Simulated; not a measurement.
**C₃H₄OTe: one molecule under many settings**

The runs use an electronic-structure code, Gaussian basis; the settings change from run to run.

## Step 1: The molecule

The geometry comes from an earlier relaxation with PBE0-D4/def2-TZVP; it is a stationary point, not always the lowest conformer. Te takes a core potential in def2 sets; no spin-orbit term is included.

SMILES `[TeH]C1=CCO1`, 9 atoms, charge 0, spin multiplicity 1.

Atoms are counted from 1 here; the program's logs count them from 0.

Bond lengths: Te1–C2 2.081 Å, Te1–H6 1.659 Å, C2–C3 1.337 Å, C2–O5 1.382 Å, C3–C4 1.499 Å, C3–H7 1.075 Å, C4–O5 1.462 Å, C4–H8 1.092 Å, C4–H9 1.092 Å. Angles: C2–Te1–H6 92.7°, Te1–C2–C3 137.4°, Te1–C2–O5 123.5°, C3–C2–O5 98.9°, C2–C3–C4 86.4°, C2–C3–H7 136.9°, C4–C3–H7 136.7°, C3–C4–O5 88.5°, C3–C4–H8 117.2°, C3–C4–H9 117.1°, O5–C4–H8 109.6°, O5–C4–H9 110.8°, H8–C4–H9 111.2°, C2–O5–C4 86.3°.

Coordinates:

```xyz
9

Te   -0.6778    1.7593   -1.9233
C    -0.1290    0.3516   -0.4919
C     0.9862   -0.2768   -0.1051
C     0.1086   -1.0623    0.8228
O    -1.0352   -0.3041    0.3192
H    -1.4128    2.7331   -0.7988
H     2.0354   -0.2283   -0.3364
H    -0.0288   -2.1230    0.6027
H     0.2420   -0.8957    1.8937
```

## Step 2: PBE-QIDH/x2c-TZVPPall

Options: a grid of angular degree 47.

The input, in.yaml:

```yaml
crystal:
  periodic: [false, false, false]
  atoms:
    - {symbol: Te, position_ang: [-0.677758, 1.759336, -1.923328]}
    - {symbol: C, position_ang: [-0.129022, 0.351616, -0.491930]}
    - {symbol: C, position_ang: [0.986213, -0.276831, -0.105139]}
    - {symbol: C, position_ang: [0.108612, -1.062335, 0.822805]}
    - {symbol: O, position_ang: [-1.035222, -0.304112, 0.319200]}
    - {symbol: H, position_ang: [-1.412842, 2.733069, -0.798831]}
    - {symbol: H, position_ang: [2.035389, -0.228328, -0.336359]}
    - {symbol: H, position_ang: [-0.028812, -2.123009, 0.602724]}
    - {symbol: H, position_ang: [0.242042, -0.895705, 1.893656]}
basis:
  gaussian: {orbitals: x2c-TZVPPall, final_grid: {core_spheres: 20, valence_spheres: 16, degree: 47}}
hamiltonian: {xc: {name: PBE-QIDH}}
output: {forces: true}
```

Started as:

```sh
$ dft run in.yaml --threads 4 --pin off --events-out ev --progress --plain --max-ram 10444MiB
```

**Question.** How long does this run take on 4 threads of Arm Neoverse V2, shared host, and how much memory does it need?

About 23 s, with a peak of 0.88 GiB.
